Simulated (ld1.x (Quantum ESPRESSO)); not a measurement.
# Pseudopotential generation for lutetium: PAW, PBE

Do these settings give a usable potential? It is generated, then checked for transferability, scattering, ghosts and hardness.

Method: ld1.x (Quantum ESPRESSO) 7.5, PBE, scalar-relativistic.

## 1. Starting point

The settings as typed:

* element: lutetium (Lu, Z = 71)
* type: PAW
* frozen core: [Kr] 4d10
* valence charge: 25
* reference configuration: 4f14 5s2 5p6 5d1 6s2 6p0
* partial waves: 5s (bound): rcut 1.55, rcutus 1.95 bohr; 6s (bound): rcut 1.55, rcutus 1.95 bohr; 5p (bound): rcut 2.10, rcutus 2.50 bohr; 6p (bound, empty): rcut 2.10, rcutus 2.50 bohr; 5d (bound): rcut 2.25, rcutus 2.80 bohr; 5d channel at 0.35 Ry: rcut 2.25, rcutus 2.80 bohr; 4f (bound): rcut 1.10, rcutus 1.20 bohr; 4f channel at -0.3 Ry: rcut 1.10, rcutus 1.20 bohr
* local potential: all-electron potential smoothed inside 2.70 bohr (lloc = -1)
* core correction: not asked for
* augmentation charge: BESSEL, radius 1.10 bohr

The outer shells as boxes (Hund's rule for the drawing; the calculation is spin-unpolarised):

```
[Kr] core
4d [↑↓][↑↓][↑↓][↑↓][↑↓]
4f [↑↓][↑↓][↑↓][↑↓][↑↓][↑↓][↑↓]
5s [↑↓]
5p [↑↓][↑↓][↑↓]
5d [↑ ][  ][  ][  ][  ]
6s [↑↓]
6p [  ][  ][  ]
```

The nodes and maxima of the atom's own shells, from an earlier all-electron run, set the scale for the radii.

All-electron outer shells of the reference configuration (PBE, scalar-relativistic, ld1.x):

```tsv
shell	level (eV)	outermost node (bohr)	outermost maximum (bohr)
4p	-358.18	0.25	0.47
4d	-191.92	0.23	0.48
5s	-61.06	0.57	1.04
5p	-31.66	0.61	1.19
4f	-9.62	–	0.47
6s	-4.66	1.41	3.08
5d	-1.75	0.68	1.84
6p	-1.34	1.73	4.26
```

## 2. Generating the potential

Lu.in reads:

```
 &input
   title='Lu', zed=71., rel=1, dft='PBE', iswitch=3,
   config='[Xe] 4f14 5d1 6s2 6p0',
   nld=4, rlderiv=3.05, eminld=-6.0, emaxld=5.0, deld=0.02
 /
 &inputp
   pseudotype=3, lpaw=.true., tm=.true., lloc=-1, rcloc=2.70,
   nlcc=.false.,
   which_augfun='BESSEL', rmatch_augfun=1.10,
   file_pseudopw='Lu.UPF', file_wfcaegen='ae.wfc', file_wfcncgen='nc.wfc', file_beta='beta', file_chi='chi', file_wfcusgen='us.wfc'
 /
8
5S  1  0   2.00   0.00  1.55  1.95  0.0
6S  2  0   2.00   0.00  1.55  1.95  0.0
5P  2  1   6.00   0.00  2.10  2.50  0.0
6P  3  1   0.00   0.00  2.10  2.50  0.0
5D  3  2   1.00   0.00  2.25  2.80  0.0
5D  3  2   0.00   0.35  2.25  2.80  0.0
4F  4  3  14.00   0.00  1.10  1.20  0.0
4F  4  3   0.00  -0.30  1.10  1.20  0.0
 &test
   configts(1)='4f14 5s2 5p6 5d1 6s2 6p0'
 /
```

Started as:

```sh
$ ld1.x < Lu.in > Lu.out
```

What the program wrote to Lu.out (without the banner and most projector matrices):

```text
     Program LD1 v.7.5
     --------------------------- All-electron run ----------------------------

     Lu
     scalar relativistic calculation

     atomic number is 71.00
     dft =PBE   lsd =0 sic =0 latt =0  beta=0.20 tr2=1.0E-14
     Exchange-correlation= PBE
                           (   1   4   3   4   0   0   0)
     mesh =1271 r(mesh) = 100.71756 a.u. xmin = -7.00 dx = 0.01250
     1 Ry =  13.60569312 eV, c = 137.03599908

     n l     nl                  e(Ry)          e(Ha)          e(eV)
     1 0     1S 1( 2.00)     -4648.5360     -2324.2680    -63246.5547
     2 0     2S 1( 2.00)      -791.2845      -395.6422    -10765.9736
     2 1     2P 1( 6.00)      -696.0548      -348.0274     -9470.3078
     3 0     3S 1( 2.00)      -179.3236       -89.6618     -2439.8215
     3 1     3P 1( 6.00)      -150.7516       -75.3758     -2051.0794
     4 0     4S 1( 2.00)       -35.6988       -17.8494      -485.7065
     4 1     4P 1( 6.00)       -26.3256       -13.1628      -358.1779
     3 2     3D 1(10.00)      -116.4756       -58.2378     -1584.7315
     5 0     5S 1( 2.00)        -4.4877        -2.2439       -61.0585
     5 1     5P 1( 6.00)        -2.3270        -1.1635       -31.6611
     4 2     4D 1(10.00)       -14.1055        -7.0527      -191.9148
     4 3     4F 1(14.00)        -0.7073        -0.3537        -9.6238
     5 2     5D 1( 1.00)        -0.1286        -0.0643        -1.7493
     6 0     6S 1( 2.00)        -0.3424        -0.1712        -4.6591
     6 1     6P 1( 0.00)        -0.0988        -0.0494        -1.3448

     final scf error:  8.3E-15 reached in  37 iterations

     Etot =  -29126.697660 Ry,  -14563.348830 Ha, -396288.910042 eV

     Ekin =   31830.985536 Ry,   15915.492768 Ha,  433082.621009 eV
     Encl =  -71781.075823 Ry,  -35890.537911 Ha, -976631.289685 eV
     Eh   =   11423.681959 Ry,    5711.840979 Ha,  155427.111063 eV
     Exc  =    -600.289331 Ry,    -300.144666 Ha,   -8167.352428 eV

     normalization and overlap integrals

     s(1S/1S) =  1.000000  <r> =   0.0193  <r2> =    0.0005  r(max) =   0.0121
     s(2S/2S) =  1.000000  <r> =   0.0818  <r2> =    0.0079  r(max) =   0.0689
     s(2P/2P) =  1.000000  <r> =   0.0729  <r2> =    0.0065  r(max) =   0.0564
     s(3S/3S) =  1.000000  <r> =   0.2126  <r2> =    0.0517  r(max) =   0.1969
     s(3P/3P) =  1.000000  <r> =   0.2123  <r2> =    0.0523  r(max) =   0.1920
     s(4S/4S) =  1.000000  <r> =   0.4779  <r2> =    0.2579  r(max) =   0.4437
     s(4P/4P) =  1.000000  <r> =   0.5078  <r2> =    0.2935  r(max) =   0.4664
     s(3D/3D) =  1.000000  <r> =   0.1925  <r2> =    0.0434  r(max) =   0.1572
     s(5S/5S) =  1.000000  <r> =   1.1711  <r2> =    1.5453  r(max) =   1.0380
     s(5P/5P) =  1.000000  <r> =   1.3946  <r2> =    2.2180  r(max) =   1.1910
     s(4D/4D) =  1.000000  <r> =   0.5475  <r2> =    0.3481  r(max) =   0.4782
     s(4F/4F) =  1.000000  <r> =   0.7246  <r2> =    0.7011  r(max) =   0.4664
     s(5D/5D) =  1.000000  <r> =   2.9304  <r2> =   11.0633  r(max) =   1.8447
     s(6S/6S) =  1.000000  <r> =   3.6444  <r2> =   15.1664  r(max) =   3.0797
     s(6P/6P) =  1.000000  <r> =   5.3952  <r2> =   33.9240  r(max) =   4.2623

     ------------------------ End of All-electron run ------------------------

     --------------------- Generating PAW atomic setup --------------------

      Generating local potential from pseudized AE potential:
      Matching radius rcloc =   2.7000

      Local pseudo, rcloc= 2.684 Estimated cut-off energy=     3.39 Ry

      Computing core charge for PAW:

       r > 0.57 : true rho core
       r < 0.57 : rho core = a sin(br)/r    a= 102.04  b=   4.32

      Integrated core pseudo-charge :  20.64
      Wfc-us  5S rcutus= 1.939  Estimated cut-off energy=    14.75 Ry
      Wfc-us  6S rcutus= 1.939  Estimated cut-off energy=    29.83 Ry
      Wfc-us  5P rcutus= 2.490  Estimated cut-off energy=    14.01 Ry
      Wfc-us  6P rcutus= 2.490  Estimated cut-off energy=    26.28 Ry
      Wfc-us  5D rcutus= 2.822  Estimated cut-off energy=    14.28 Ry
      Wfc-us  5D rcutus= 2.822  Estimated cut-off energy=    17.31 Ry
      Wfc-us  4F rcutus= 1.206  Estimated cut-off energy=   109.72 Ry
      Wfc-us  4F rcutus= 1.206  Estimated cut-off energy=   115.99 Ry

     Required augmentation: BESSEL   radius:    1.100000
     Suggested rho cutoff for augmentation: 126.62 Ry

     Estimated PAW energy =-1079.837293 Ryd

     The PAW screened D coefficients
    -0.79685     0.36238     0.00000     0.00000     0.00000     0.00000
     0.00000     0.00000
     0.36238    -0.00401     0.00000     0.00000     0.00000     0.00000
     0.00000     0.00000
     0.00000     0.00000    -1.85174    -0.13579     0.00000     0.00000
     0.00000     0.00000
     0.00000     0.00000    -0.13579    -0.40072     0.00000     0.00000
     0.00000     0.00000
     0.00000     0.00000     0.00000     0.00000    -0.25078    -0.17245
     0.00000     0.00000
     0.00000     0.00000     0.00000     0.00000    -0.17245    -0.11443
     0.00000     0.00000
     0.00000     0.00000     0.00000     0.00000     0.00000     0.00000
    -6.17186    -3.09349
     0.00000     0.00000     0.00000     0.00000     0.00000     0.00000
    -3.09349    -1.57269

     The PAW descreened D coefficients (US)
    -3.80836    -2.10034     0.00000     0.00000     0.00000     0.00000
     0.00000     0.00000
    -2.10034    -1.24631     0.00000     0.00000     0.00000     0.00000
     0.00000     0.00000
     0.00000     0.00000     5.68270    -3.39205     0.00000     0.00000
     0.00000     0.00000
     0.00000     0.00000    -3.39205    -3.50941     0.00000     0.00000
     0.00000     0.00000
     0.00000     0.00000     0.00000     0.00000     2.78595     2.26182
     0.00000     0.00000
     0.00000     0.00000     0.00000     0.00000     2.26182     1.83077
     0.00000     0.00000
     0.00000     0.00000     0.00000     0.00000     0.00000     0.00000
    -2.56510    -1.15630
     0.00000     0.00000     0.00000     0.00000     0.00000     0.00000
    -1.15630    -0.53002

     ------------------- End of pseudopotential generation -------------------

     [... the all-electron block is printed once more ...]


     Computing logarithmic derivative in   3.06053
     Computing logarithmic derivative in   3.06053
     Computing the partial wave expansion
     R is outside the sphere for l=    0 j= 0.00
     R is outside the sphere for l=    0 j= 0.00
     R is outside the sphere for l=    1 j= 0.00
     R is outside the sphere for l=    1 j= 0.00
     R is outside the sphere for l=    2 j= 0.00
     R is outside the sphere for l=    2 j= 0.00
     R is outside the sphere for l=    3 j= 0.00
     R is outside the sphere for l=    3 j= 0.00

     ---------------------- Testing the pseudopotential ----------------------

     Lu
     scalar relativistic calculation

     atomic number is 71.00   valence charge is 25.00
     dft = SLA  PW   PBX  PBC   lsd =0 sic =0 latt =0  beta=0.20 tr2=1.0E-14
     mesh =1271 r(mesh) = 100.71756 xmin = -7.00 dx = 0.01250

     n l     nl             e AE (Ry)        e PS (Ry)    De AE-PS (Ry)
     4 3     4F   1(14.00)       -0.70733       -0.70727       -0.00006
     1 0     5S   1( 2.00)       -4.48772       -4.48768       -0.00004
     2 1     5P   1( 6.00)       -2.32704       -2.32700       -0.00004
     3 2     5D   1( 1.00)       -0.12857       -0.12856       -0.00001
     2 0     6S   1( 2.00)       -0.34244       -0.34244       -0.00000
     3 1     6P   1( 0.00)       -0.09884       -0.09884        0.00001

     eps = 3.2E-15  iter =  9

     Etot =  -29126.697660 Ry,  -14563.348830 Ha, -396288.910042 eV
     Etotps = -1079.837294 Ry,    -539.918647 Ha,  -14691.934851 eV

     Ekin =     984.117211 Ry,     492.058605 Ha,   13389.596763 eV
     Encl =   -1992.732102 Ry,    -996.366051 Ha,  -27112.501457 eV
     Ehrt =     529.067021 Ry,     264.533511 Ha,    7198.323536 eV
     Ecxc =    -600.289424 Ry,    -300.144712 Ha,   -8167.353692 eV

     ---------------------- End of pseudopotential test ----------------------
```

Wall time 4.6 s (1 thread of Neoverse-V1, shared host). This counts the later configuration tests of the new file too.

All-electron and pseudo partial waves u(r) = r·R(r), from the program's wave files:

| r (bohr) | 5d AE | 5d PS | 4f AE | 4f PS |
| --- | --- | --- | --- | --- |
| 0.140 | 0.1449 | 0.0008 | 0.2930 | 0.0033 |
| 0.280 | -0.1140 | 0.0063 | 0.9105 | 0.0459 |
| 0.420 | -0.2341 | 0.0205 | 1.1783 | 0.1820 |
| 0.560 | -0.1453 | 0.0463 | 1.1559 | 0.4052 |
| 0.700 | 0.0192 | 0.0849 | 1.0215 | 0.6250 |
| 0.840 | 0.1827 | 0.1357 | 0.8662 | 0.7346 |
| 0.980 | 0.3182 | 0.1964 | 0.7228 | 0.7045 |
| 1.120 | 0.4211 | 0.2635 | 0.5999 | 0.6000 |
| 1.260 | 0.4942 | 0.3324 | 0.4975 | 0.4975 |
| 1.400 | 0.5430 | 0.3983 | 0.4130 | 0.4130 |
| 1.540 | 0.5730 | 0.4570 | 0.3437 | 0.3437 |
| 1.680 | 0.5887 | 0.5048 | 0.2870 | 0.2870 |
| 1.820 | 0.5941 | 0.5398 | 0.2404 | 0.2404 |
| 1.960 | 0.5919 | 0.5612 | 0.2021 | 0.2021 |
| 2.100 | 0.5844 | 0.5700 | 0.1705 | 0.1705 |
| 2.240 | 0.5734 | 0.5684 | 0.1444 | 0.1444 |
| 2.380 | 0.5599 | 0.5591 | 0.1227 | 0.1227 |
| 2.520 | 0.5449 | 0.5451 | 0.1046 | 0.1046 |
| 2.660 | 0.5289 | 0.5291 | 0.0895 | 0.0895 |
| 2.800 | 0.5125 | 0.5125 | 0.0768 | 0.0768 |
| 2.940 | 0.4957 | 0.4957 | 0.0661 | 0.0661 |
| 3.080 | 0.4788 | 0.4788 | 0.0570 | 0.0570 |
| 3.220 | 0.4618 | 0.4618 | 0.0493 | 0.0493 |
| 3.360 | 0.4449 | 0.4449 | 0.0427 | 0.0427 |
| 3.500 | 0.4281 | 0.4281 | 0.0371 | 0.0371 |
| 3.640 | 0.4114 | 0.4114 | 0.0323 | 0.0323 |

[end of part 1 of 2]
